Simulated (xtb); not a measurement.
# GFN2-xTB run of C2H12BNSi (SMILES C[NH2+][BH2-]C[SiH3])

What is the vertical singlet–triplet gap of C2H12BNSi at GFN2-xTB? 

The results are computed with xtb 6.7.1.

17 further runs of the same task are left out: 17 set aside as unsound or not needed.

### 1 The structure to begin with

C2H12BNSi: 17 atoms, total charge 0, spin state singlet. As SMILES, `C[NH2+][BH2-]C[SiH3]`. The coordinates come from a GFN2-xTB relaxation. This is one conformer, not always the lowest.

Bond lengths: C1–N2 1.459 Å, N2–B3 1.648 Å, B3–C4 1.633 Å, C4–Si5 1.886 Å, C1–H6 1.092 Å, C1–H7 1.088 Å, C1–H8 1.087 Å, N2–H9 1.016 Å, N2–H10 1.015 Å, B3–H11 1.195 Å, B3–H12 1.194 Å, C4–H13 1.095 Å, C4–H14 1.093 Å, Si5–H15 1.467 Å, Si5–H16 1.488 Å, Si5–H17 1.467 Å. Some angles: C1–N2–B3 115.5°, N2–B3–C4 108.1°, B3–C4–Si5 117.2°, C1–N2–H9 110.2°, C1–N2–H10 110.4°, B3–N2–H9 105.4°, B3–N2–H10 106.2°, N2–C1–H6 112.0°, N2–C1–H7 108.9°, N2–C1–H8 108.9°.

### 2 Energy and forces at GFN2-xTB

.CHRG

```
0
```

.UHF

```
0
```

geom.xyz

```xyz
17

C     -1.51025     0.28320     1.29374
N     -0.08450     0.58593     1.22518
B      0.88015    -0.65222     0.72217
C      0.49639    -0.99721    -0.82693
Si     0.53767     0.42732    -2.06268
H     -2.08758     1.12042     1.69178
H     -1.65565    -0.58863     1.92803
H     -1.86894     0.04635     0.29566
H      0.08159     1.34194     0.56682
H      0.26306     0.86352     2.13799
H      1.98957    -0.22193     0.83385
H      0.65990    -1.55347     1.47396
H     -0.47926    -1.48978    -0.88980
H      1.20839    -1.74873    -1.17667
H      0.21185     0.00221    -3.42864
H     -0.47229     1.45966    -1.70490
H      1.82988     1.12143    -2.07956
```

Command:

```bash
$ xtb --grad --json --gfn 2 -- geom.xyz > out.txt 2> xtb.err
```

The program printed:

```text
* xtb version 6.7.1
[...]
          :  # basis functions                  38          :
[...]
          :  # electrons                        32          :
[...]
          :  Hamiltonian                  GFN2-xTB          :
[...]
          :  net charge                          0          :
          :  unpaired electrons                  0          :
[...]
   *** convergence criteria satisfied after 13 iterations ***
[...]
         ::                     SUMMARY                     ::
         :::::::::::::::::::::::::::::::::::::::::::::::::::::
         :: total energy             -16.272730998550 Eh    ::
         :: gradient norm              0.000401117591 Eh/a0 ::
         :: HOMO-LUMO gap              5.563323816838 eV    ::
         ::.................................................::
         :: SCC energy               -16.472073956069 Eh    ::
         :: -> isotropic ES            0.054598120260 Eh    ::
         :: -> anisotropic ES          0.010127113798 Eh    ::
         :: -> anisotropic XC          0.010530741430 Eh    ::
         :: -> dispersion             -0.011571114006 Eh    ::
         :: repulsion energy           0.199342957519 Eh    ::
         :: add. restraining           0.000000000000 Eh    ::
         :: total charge               0.000000000000 e     ::
         :::::::::::::::::::::::::::::::::::::::::::::::::::::
[...]
        16        2.0000           -0.3513598              -9.5610 (HOMO)
        17                         -0.1469114              -3.9977 (LUMO)
[...]
     #   Z          covCN         q      C6AA      α(0)
     1   6 C        3.682    -0.057    21.814     6.689
     2   7 N        3.434    -0.151    24.260     7.315
     3   5 B        3.561     0.169    19.012     7.195
     4   6 C        3.615    -0.231    25.712     7.317
     5  14 Si       3.627     0.437    99.318    19.121
     6   1 H        0.924     0.045     2.386     2.416
     7   1 H        0.925     0.078     1.996     2.210
     8   1 H        0.925     0.079     1.989     2.205
     9   1 H        0.860     0.196     1.127     1.663
    10   1 H        0.860     0.192     1.150     1.680
    11   1 H        0.929    -0.175     9.103     4.718
    12   1 H        0.929    -0.162     8.306     4.507
    13   1 H        0.924    -0.008     3.209     2.801
    14   1 H        0.924     0.004     2.997     2.707
[...]
     #   Z sym  total        # sym  WBO       # sym  WBO       # sym  WBO
 ---------------------------------------------------------------------------
     1   6 C    3.959 --     2 N    1.004     6 H    0.983     7 H    0.980
                             8 H    0.980
     2   7 N    3.544 --     1 C    1.004    10 H    0.946     9 H    0.940
                             3 B    0.635
     3   5 B    3.524 --    12 H    0.954    11 H    0.953     4 C    0.942
                             2 N    0.635
     4   6 C    3.943 --    13 H    0.974    14 H    0.971     5 Si   0.966
                             3 B    0.942
     5  14 Si   3.681 --     4 C    0.966    17 H    0.894    15 H    0.890
                            16 H    0.878
     6   1 H    0.998 --     1 C    0.983
     7   1 H    0.994 --     1 C    0.980
     8   1 H    0.994 --     1 C    0.980
[...]
molecular dipole:
                 x           y           z       tot (Debye)
 q only:       -1.073       1.063       0.988
   full:       -1.192       1.210       1.004       5.014
molecular quadrupole (traceless):
[...]
          | TOTAL ENERGY              -16.272730998550 Eh   |
          | GRADIENT NORM               0.000401117591 Eh/α |
          | HOMO-LUMO GAP               5.563323816838 eV   |
           -------------------------------------------------
[...]
```

Standard error:

```text
normal termination of xtb
```

Run time: 0.034 s. Hardware: 1 thread of Intel Xeon 6975P-C (Granite Rapids), shared host.

### 3 The triplet at the same level

input.inp

```
$chrg 0
$spin 2
$end
```

in.coord

```
$coord angs
    -1.5102500     0.2832000     1.2937400  C
    -0.0845000     0.5859300     1.2251800  N
     0.8801500    -0.6522200     0.7221700  B
     0.4963900    -0.9972100    -0.8269300  C
     0.5376700     0.4273200    -2.0626800  Si
    -2.0875800     1.1204200     1.6917800  H
    -1.6556500    -0.5886300     1.9280300  H
    -1.8689400     0.0463500     0.2956600  H
     0.0815900     1.3419400     0.5668200  H
     0.2630600     0.8635200     2.1379900  H
     1.9895700    -0.2219300     0.8338500  H
     0.6599000    -1.5534700     1.4739600  H
    -0.4792600    -1.4897800    -0.8898000  H
     1.2083900    -1.7487300    -1.1766700  H
     0.2118500     0.0022100    -3.4286400  H
    -0.4722900     1.4596600    -1.7049000  H
     1.8298800     1.1214300    -2.0795600  H
$end
```

Command:

```bash
$ xtb in.coord --input input.inp --grad | tee in.out
```

The program printed:

```text
* xtb version 6.7.1
[...]
          :  # basis functions                  38          :
[...]
          :  # electrons                        32          :
[...]
          :  Hamiltonian                  GFN2-xTB          :
[...]
          :  net charge                          0          :
          :  unpaired electrons                  2          :
[...]
   *** convergence criteria satisfied after 87 iterations ***
[...]
         ::                     SUMMARY                     ::
         :::::::::::::::::::::::::::::::::::::::::::::::::::::
         :: total energy             -16.049950206475 Eh    ::
         :: gradient norm              0.134508235789 Eh/a0 ::
         :: HOMO-LUMO gap              0.379403457735 eV    ::
         ::.................................................::
         :: SCC energy               -16.249293163994 Eh    ::
         :: -> isotropic ES            0.041880974210 Eh    ::
         :: -> anisotropic ES          0.003792668870 Eh    ::
         :: -> anisotropic XC         -0.012095030336 Eh    ::
         :: -> dispersion             -0.011067802132 Eh    ::
         :: repulsion energy           0.199342957519 Eh    ::
         :: add. restraining           0.000000000000 Eh    ::
         :: total charge               0.000000000162 e     ::
         :::::::::::::::::::::::::::::::::::::::::::::::::::::
[...]
        17        0.9994           -0.1208913              -3.2896 (HOMO)
        18        0.0006           -0.1069485              -2.9102 (LUMO)
[...]
     #   Z          covCN         q      C6AA      α(0)
     1   6 C        3.682    -0.061    21.900     6.702
     2   7 N        3.434    -0.163    24.519     7.354
     3   5 B        3.561     0.157    19.190     7.229
     4   6 C        3.615    -0.122    23.374     6.977
     5  14 Si       3.627     0.241   104.432    19.607
     6   1 H        0.924     0.053     2.284     2.364
     7   1 H        0.925     0.067     2.115     2.274
     8   1 H        0.925     0.082     1.962     2.190
     9   1 H        0.860     0.213     1.041     1.598
    10   1 H        0.860     0.191     1.153     1.682
    11   1 H        0.929    -0.125     6.503     3.988
    12   1 H        0.929    -0.078     4.836     3.439
    13   1 H        0.924    -0.017     3.377     2.874
    14   1 H        0.924    -0.017     3.372     2.872
[...]
     #   Z sym  total        # sym  WBO       # sym  WBO       # sym  WBO
 ---------------------------------------------------------------------------
     1   6 C    3.961 --     2 N    1.001     6 H    0.983     7 H    0.982
                             8 H    0.980
     2   7 N    3.571 --     1 C    1.001    10 H    0.941     9 H    0.871
                             3 B    0.691
     3   5 B    3.550 --     4 C    0.989    11 H    0.955    12 H    0.848
                             2 N    0.691
     4   6 C    3.639 --    14 H    1.012    13 H    1.009     3 B    0.989
                             5 Si   0.457
     5  14 Si   3.107 --    17 H    0.850    16 H    0.845    15 H    0.843
                             4 C    0.457
     6   1 H    0.997 --     1 C    0.983
     7   1 H    0.995 --     1 C    0.982
     8   1 H    0.993 --     1 C    0.980
[...]
molecular dipole:
                 x           y           z       tot (Debye)
 q only:       -0.956       0.567       1.913
   full:       -1.136      -0.099       1.582       4.956
molecular quadrupole (traceless):
[...]
          | TOTAL ENERGY              -16.049950206475 Eh   |
          | GRADIENT NORM               0.134508235789 Eh/α |
          | HOMO-LUMO GAP               0.379403457735 eV   |
           -------------------------------------------------
[...]
```

Standard error:

```text
normal termination of xtb
```

Wall time 0.055 s (1 thread of Intel Xeon 6975P-C (Granite Rapids), shared host).

### 4 Outcome

Level: GFN2-xTB.

```
                                        quantity          value
                           singlet: total energy   -16.27273 Eh
                          singlet: dipole moment         5.01 D
                            singlet: HOMO energy       -9.56 eV
                            singlet: LUMO energy       -4.00 eV
                          singlet: HOMO–LUMO gap        5.56 eV
                      singlet: dispersion energy  -30.38 kJ/mol
               singlet: largest force on an atom     0.008 eV/Å
         singlet: mean polarisability (D4 model)     85.1 bohr³
                           triplet: total energy   -16.04995 Eh
                          triplet: dipole moment         4.96 D
            triplet: HOMO energy (partly filled)       -3.29 eV
                            triplet: LUMO energy       -2.91 eV
                      triplet: dispersion energy  -29.06 kJ/mol
               triplet: largest force on an atom     4.829 eV/Å
         triplet: mean polarisability (D4 model)     83.8 bohr³
vertical energy of the triplet above the singlet       6.062 eV
```

**Reading.** The method runs without spin polarisation, so open shells lack the exchange term that lowers high spin: such gaps come out too high and can have the wrong sign. At this shape the triplet lies 6.06 eV (140 kcal/mol) above the singlet.
